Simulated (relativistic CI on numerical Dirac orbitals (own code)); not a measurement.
**Cn II (Cn⁺): levels and lines**

What are the lowest levels and the strongest lines of Cn⁺? One CI run answers it; runs with one setting changed show what the result hangs on.

Method: Dirac-Coulomb-Breit CI, KLI orbitals optimised for each configuration, model QED (radiative potential, 1s self-energy scaled to tabulated hydrogen-like ionisation energies), valence Slater integrals scaled by 0.85, P86 correlation energy added to each configuration. Code: relativistic CI on numerical Dirac orbitals (own code) version 4.

### 1 The atom as given

- ion: Cn⁺ (Cn II)
- nuclear charge: 112
- electrons: 111
- isotope: A = 285
- first configuration typed: [Rn] 5f14 6d10 7s

The outer shells:

first configuration typed
```
[Rn] core
5f [↑↓][↑↓][↑↓][↑↓][↑↓][↑↓][↑↓]
6d [↑↓][↑↓][↑↓][↑↓][↑↓]
7s [↑ ]
```

### 2 Base run

The run's settings:

```ini
atom Cn  Z=112  charge=1  electrons=111
nucleus A=285  rms_radius_fm=6.0716
hamiltonian dirac-coulomb  breit=on  qed=on  c_scale=1
orbitals kli  potential=per-configuration
slater_scale 0.85
correlation p86
mixing on
configurations
  [Rn] 5f14 6d10 7s
  [Rn] 5f14 6d9 7s2
  [Rn] 5f14 6d10 7p
  [Rn] 5f14 6d9 7s 7p
  [Rn] 5f14 6d10 7d
  [Rn] 5f14 6d10 8s
  [Rn] 5f14 6d9 7s 8s
  [Rn] 5f14 6d9 7s 8p
  [Rn] 5f14 6d9 7s 7d
  [Rn] 5f14 6d10 8p
end
```

Run with:

```console
python run_levels.py task.json out
```

The settings of every run stand in task.json; they run in order.

Results of the run (chosen fields of its result record, rounded):

```text
{
  "status": "converged",
  "levels [i, E_cm, J2, conf, term, w_term, jj, w_jj, g, tau_s, A_per_gI_MHz, B_per_Q_MHz]": [
    [0, 0, 5, "6d9 7s2", "2D", 0.9991, "6d5/2^5", 0.9991, 1.2, "-", 1593, -2449],
    [1, 7748.125, 1, "6d10 7s", "2S", 0.9989, "7s", 0.9989, 2.003, "-", 1.822e+05, "-"],
    [2, 23000.505, 3, "6d9 7s2", "2D", 0.9993, "6d3/2^3 6d5/2^6", 0.9993, 0.799, 0.005122, 3113, -2965],
    [3, 48175.344, 5, "6d9 7s 7p", "4P*", 0.5279, "6d5/2^5 7s 7p1/2", 0.9714, 1.426, 4.762e-08, 2.344e+04, -1034],
    [4, 55896.983, 7, "6d9 7s 7p", "4F*", 0.4835, "6d5/2^5 7s 7p1/2", 0.9405, 1.259, 4.763e-09, 3.327e+04, -4234],
    [5, 58332.994, 5, "6d9 7s 7p", "2F*", 0.3939, "6d5/2^5 7s 7p1/2", 0.8655, 1.072, 8.523e-09, -3529, -154.9],
    [6, 59393.417, 3, "6d9 7s 7p", "4D*", 0.3133, "6d5/2^5 7s 7p1/2", 0.8516, 1.203, 4.151e-09, -3.476e+04, -1013],
    [7, 66743.039, 1, "6d10 7p", "2P*", 0.8201, "7p1/2", 0.8201, 0.6397, 2.692e-09, 2.56e+04, "-"],
    [8, 73094.722, 3, "6d9 7s 7p", "4F*", 0.7837, "6d3/2^3 6d5/2^6 7s 7p1/2", 0.9345, 0.5482, 1.152e-08, -2.086e+04, -1236],
    [9, 79092.26, 9, "6d9 7s 7p", "4F*", 0.9985, "6d5/2^5 7s 7p3/2", 0.9985, 1.334, 0.004969, 2.292e+04, 37.98],
    [10, 82571.659, 5, "6d9 7s 7p", "2F*", 0.5127, "6d3/2^3 6d5/2^6 7s 7p1/2", 0.6861, 1.035, 5.251e-09, 3.688e+04, -3617],
    [11, 83485.81, 3, "6d9 7s 7p", "4P*", 0.4647, "6d5/2^5 7s 7p3/2", 0.4658, 1.275, 3.18e-09, 3.371e+04, -1299],
    [12, 83906.156, 1, "6d9 7s 7p", "4D*", 0.5066, "6d5/2^5 7s 7p3/2", 0.4584, 0.9271, 1.599e-08, -3.892e+04, "-"],
    [13, 84609.728, 7, "6d9 7s 7p", "4D*", 0.6988, "6d5/2^5 7s 7p3/2", 0.99, 1.352, 1.248e-08, 2.621e+04, -983],
    [14, 85562.471, 5, "6d9 7s 7p", "2D*", 0.5804, "6d5/2^5 7s 7p3/2", 0.773, 1.287, 2.561e-09, 3.631e+04, -1907],
    [15, 89422.125, 3, "6d9 7s 7p", "2P*", 0.5528, "6d5/2^5 7s 7p3/2", 0.5071, 1.299, 5.594e-10, 3.01e+04, 286],
    [16, 91302.663, 3, "6d9 7s 7p", "2P*", 0.5283, "6d5/2^5 7s 7p3/2", 0.5843, 1.186, 5.95e-10, -1070, -140.3],
    [17, 95110.124, 7, "6d9 7s 7p", "2F*", 0.7695, "6d5/2^5 7s 7p3/2", 0.8446, 1.164, 2.202e-10, -9728, 254.4],
    [18, 95853.184, 1, "6d9 7s 7p", "2P*", 0.6852, "6d5/2^5 7s 7p3/2", 0.4552, 0.6936, 2.743e-10, -5.917e+04, "-"],
    [19, 97870.034, 5, "6d9 7s 7p", "2D*", 0.6656, "6d5/2^5 7s 7p3/2", 0.838, 1.164, 2.059e-10, -1.144e+04, -4247],
    [20, 103571.45, 1, "6d9 7s 7p", "4P*", 0.6124, "6d3/2^3 6d5/2^6 7s 7p3/2", 0.9115, 1.78, 1.759e-09, 8.652e+04, "-"],
    [21, 104268.04, 3, "6d10 7p", "2P*", 0.5882, "7p3/2", 0.5882, 1.279, 1.635e-10, 9551, 800],
    [22, 107213.49, 3, "6d9 7s 7p", "4D*", 0.4062, "6d3/2^3 6d5/2^6 7s 7p3/2", 0.9026, 1.253, 9.465e-10, 3.293e+04, 748.1],
    [23, 109341.74, 5, "6d9 7s 7p", "2D*", 0.2804, "6d3/2^3 6d5/2^6 7s 7p3/2", 0.9234, 1.145, 1.515e-09, 1.56e+04, 22.95],
    [24, 110762.12, 7, "6d9 7s 7p", "2F*", 0.7451, "6d3/2^3 6d5/2^6 7s 7p3/2", 0.8986, 1.176, 2.186e-09, 2.519e+04, -728.5],
    [25, 113331.52, 7, "6d9 7s 8s", "4D", 0.9962, "6d5/2^5 7s 8s", 0.9962, 1.429, 1.16e-09, 3.368e+04, -2532],
    [26, 115181.2, 5, "6d9 7s 8s", "2D", 0.5825, "6d5/2^5 7s 8s", 0.9918, 1.271, 1.488e-09, 3.83e+04, -1853],
    [27, 119829.95, 3, "6d9 7s 8s", "2D", 0.6526, "6d5/2^5 7s 8s", 0.9412, 0.9361, 1.254e-09, -3.86e+04, -1177],
    [28, 120214.34, 5, "6d9 7s 7p", "2F*", 0.6422, "6d3/2^3 6d5/2^6 7s 7p3/2", 0.903, 0.9824, 2.127e-10, 324.8, -407.7],
    [29, 120313.13, 1, "6d9 7s 7p", "2P*", 0.8509, "6d3/2^3 6d5/2^6 7s 7p3/2", 0.863, 0.6293, 1.644e-10, 2.693e+04, "-"],
    [30, 120769.95, 5, "6d9 7s 8s", "2D", 0.6803, "6d5/2^5 7s 8s", 0.9324, 1.253, 1.761e-09, -1.893e+04, -2064],
    [31, 122993.37, 3, "6d9 7s 7p", "2D*", 0.7664, "6d3/2^3 6d5/2^6 7s 7p3/2", 0.8677, 0.8889, 1.819e-10, 2583, -2329],
    [32, 123517.59, 1, "6d10 8s", "2S", 0.9247, "8s", 0.9247, 1.975, 1.611e-09, 2.387e+04, "-"],
    [33, 127108.9, 3, "6d9 7s 7d", "4S", 0.4822, "6d5/2^5 7s 7d3/2", 0.8721, 1.817, 7.099e-10, 5.919e+04, -899.8],
    [34, 127300.92, 5, "6d9 7s 8p", "4P*", 0.5799, "6d5/2^5 7s 8p1/2", 0.973, 1.472, 1.43e-08, 3.847e+04, -2140],
    [35, 127962.14, 7, "6d9 7s 8p", "4F*", 0.3893, "6d5/2^5 7s 8p1/2", 0.9814, 1.255, 1.504e-08, 3.082e+04, -2506],
    [36, 128188.98, 9, "6d9 7s 7d", "2G", 0.5402, "6d5/2^5 7s 7d3/2", 0.9932, 1.149, 8.233e-10, 2.37e+04, -2428],
    [37, 128284.25, 5, "6d9 7s 7d", "4P", 0.4476, "6d5/2^5 7s 7d3/2", 0.8627, 1.437, 7.311e-10, 3.45e+04, -1072],
    [38, 128646.47, 11, "6d9 7s 7d", "4G", 1, "6d5/2^5 7s 7d5/2", 1, 1.273, 1.064e-09, 1.942e+04, -2455],
    [39, 128825.79, 7, "6d9 7s 7d", "4F", 0.4147, "6d5/2^5 7s 7d3/2", 0.9083, 1.269, 7.546e-10, 2.526e+04, -1763],
    [40, 129130.7, 3, "6d9 7s 7d", "2P", 0.5504, "6d5/2^5 7s 7d5/2", 0.87, 1.239, 1.373e-09, 4.435e+04, 122.5],
    [41, 129739.31, 9, "6d9 7s 7d", "4F", 0.7335, "6d5/2^5 7s 7d5/2", 0.9965, 1.277, 1.169e-09, 1.919e+04, -1466],
    [42, 129781.11, 7, "6d9 7s 7d", "2F", 0.5133, "6d5/2^5 7s 7d5/2", 0.9014, 1.213, 1.257e-09, 2.215e+04, -606.4],
    [43, 129832.46, 5, "6d9 7s 7d", "2D", 0.571, "6d5/2^5 7s 7d5/2", 0.8598, 1.19, 1.295e-09, 2.694e+04, -124.5],
    [44, 130835.41, 1, "6d9 7s 7d", "2P", 0.4514, "6d5/2^5 7s 7d5/2", 0.9148, 1.123, 1.311e-09, 6980, "-"],
    "... 53 more rows left out ..."
  ],
  "lines, the strongest and those to the lowest levels [upper, lower, type, S_au, A_per_s, branching]": [
    [2, 0, "M1", 2.369, 194.4, 0.9956],
    [15, 0, "E1", 4.663, 1.689e+09, 0.9448],
    [17, 0, "E1", 20.84, 4.542e+09, 1],
    [18, 1, "E1", 5.074, 3.515e+09, 0.9643],
    [19, 0, "E1", 15.19, 4.807e+09, 0.99],
    [21, 0, "E1", 3.213, 1.845e+09, 0.3016],
    [21, 1, "E1", 9.366, 4.266e+09, 0.6975],
    [28, 2, "E1", 14.66, 4.549e+09, 0.9678],
    [29, 2, "E1", 5.475, 5.111e+09, 0.8401],
    [31, 2, "E1", 10.79, 5.466e+09, 0.9941],
    [36, 4, "E1", 13.18, 1.009e+09, 0.8307],
    [38, 9, "E1", 45.74, 9.399e+08, 1],
    [50, 5, "E1", 9.697, 1.067e+09, 0.8055],
    [67, 0, "E1", 1.365, 9.59e+08, 0.8699],
    [70, 1, "E1", 1.229, 1.584e+09, 0.7404],
    [73, 8, "E1", 6.524, 1.098e+09, 0.8133],
    [87, 24, "E1", 39.03, 8.852e+08, 0.9855],
    [97, 2, "E1", 1.129, 1.659e+09, 0.9216]
  ],
  "n_levels_all": 98,
  "total_energy [Ha]": -47199.488727,
  "configurations [conf, odd, states, E_av_cm, breit_Ha, qed_Ha, corr_Ha]": [
    ["6d10 7s", 0, 2, 7889.45, 79.7, 56.94, -8.424],
    ["6d9 7s2", 0, 10, 9297.49, 79.7, 56.94, -8.418],
    ["6d10 7p", 1, 6, 90215.4, 79.7, 56.94, -8.41],
    ["6d9 7s 7p", 1, 120, 87817, 79.7, 56.94, -8.404],
    ["6d10 7d", 0, 10, 137783, 79.7, 56.94, -8.398],
    ["6d10 8s", 0, 2, 124222, 79.7, 56.94, -8.4],
    ["6d9 7s 8s", 0, 40, 126958, 79.7, 56.94, -8.392],
    ["6d9 7s 8p", 1, 120, 144544, 79.7, 56.94, -8.39],
    ["6d9 7s 7d", 0, 200, 141641, 79.7, 56.94, -8.391],
    ["6d10 8p", 1, 6, 141303, 79.7, 56.94, -8.397]
  ],
  "radial 6d10 7s [Ha, bohr]": {"<r^1>(7s)": 2.341, "<r^2>(7s)": 6.1605, "<r^4>(7s)": 57.174},
  "radial 6d9 7s2 [Ha, bohr]": {"<r^-3>(6d)": 23.529, "<r^1>(6d)": 1.6857, "<r^2>(6d)": 3.2853, "<r^4>(6d)": 18.422, "zeta(6d)": 0.042094}
}
```

Wall time 2.1 s (1 thread of Intel Xeon Platinum 8375C at 2.90GHz (Ice Lake), shared host).

Lowest levels:

```csv
level,energy (cm⁻¹),LS purity (%),jj purity (%),radiative lifetime (s)
6d9 7s2 2D5/2,0.0,100,100,-
7s 2S1/2,7748.1,100,100,-
6d9 7s2 2D3/2,23001,100,100,0.0051
6d9 7s 7p [6d5/2^5 7s 7p1/2] J=5/2°,48175,53,97,4.8e-08
6d9 7s 7p [6d5/2^5 7s 7p1/2] J=7/2°,55897,48,94,4.8e-09
6d9 7s 7p [6d5/2^5 7s 7p1/2] J=5/2° (ii),58333,39,87,8.5e-09
6d9 7s 7p [6d5/2^5 7s 7p1/2] J=3/2°,59393,31,85,4.2e-09
7p 2P°1/2,66743,82,82,2.7e-09
6d9 7s 7p 4F°3/2,73095,78,93,1.2e-08
6d9 7s 7p 4F°9/2,79092,100,100,0.005
6d9 7s 7p 2F°5/2 (ii),82572,51,69,5.3e-09
6d9 7s 7p 4P°3/2 + 2D°,83486,46,47,3.2e-09
6d9 7s 7p 4D°1/2,83906,51,46,1.6e-08
6d9 7s 7p [6d5/2^5 7s 7p3/2] J=7/2°,84610,70,99,1.2e-08
```

Where the configurations lie:

```csv
configuration,levels among the lowest 60,parity,lowest (cm⁻¹),highest (cm⁻¹)
6d9 7s2,2,even,0.0,23001
7s,1,even,7748.1,7748.1
6d9 7s 7p,23,odd,48175,122993
7p,2,odd,66743,104268
6d9 7s 8s,4,even,113332,120770
8s,1,even,123518,123518
6d9 7s 7d,19,even,127109,136844
6d9 7s 8p,8,odd,127301,136321
```

The strongest allowed lines, ranked by gA:

```csv
upper,lower,wavelength (nm),A (1/s)
6d9 7s 7p 2F°7/2,6d9 7s2 2D5/2,105.1,4.54e+09
6d9 7s 7p 2D°5/2 (ii),6d9 7s2 2D5/2,102.2,4.81e+09
6d9 7s 7p [6d3/2^3 6d5/2^6 7s 7p3/2] J=5/2° (ii),6d9 7s2 2D3/2,102.9,4.55e+09
6d9 7s 7p 2D°3/2,6d9 7s2 2D3/2,100.0,5.47e+09
7p 2P°3/2,7s 2S1/2,103.6,4.27e+09
6d9 7s 7d 4G11/2,6d9 7s 7p 4F°9/2,201.8,9.4e+08
6d9 7s 7p 2P°1/2 (ii),6d9 7s2 2D3/2,102.8,5.11e+09
6d9 7s 7d [6d5/2^5 7s 7d3/2] J=9/2,6d9 7s 7p [6d5/2^5 7s 7p1/2] J=7/2°,138.3,1.01e+09
6d9 7s 7d [6d3/2^3 6d5/2^6 7s 7d5/2] J=9/2,6d9 7s 7p 2F°7/2 (ii),207.5,8.85e+08
6d9 7s 7d [6d5/2^5 7s 7d3/2] J=7/2 (ii),6d9 7s 7p [6d5/2^5 7s 7p1/2] J=5/2° (ii),132.0,1.07e+09
```

[end of part 1 of 2]
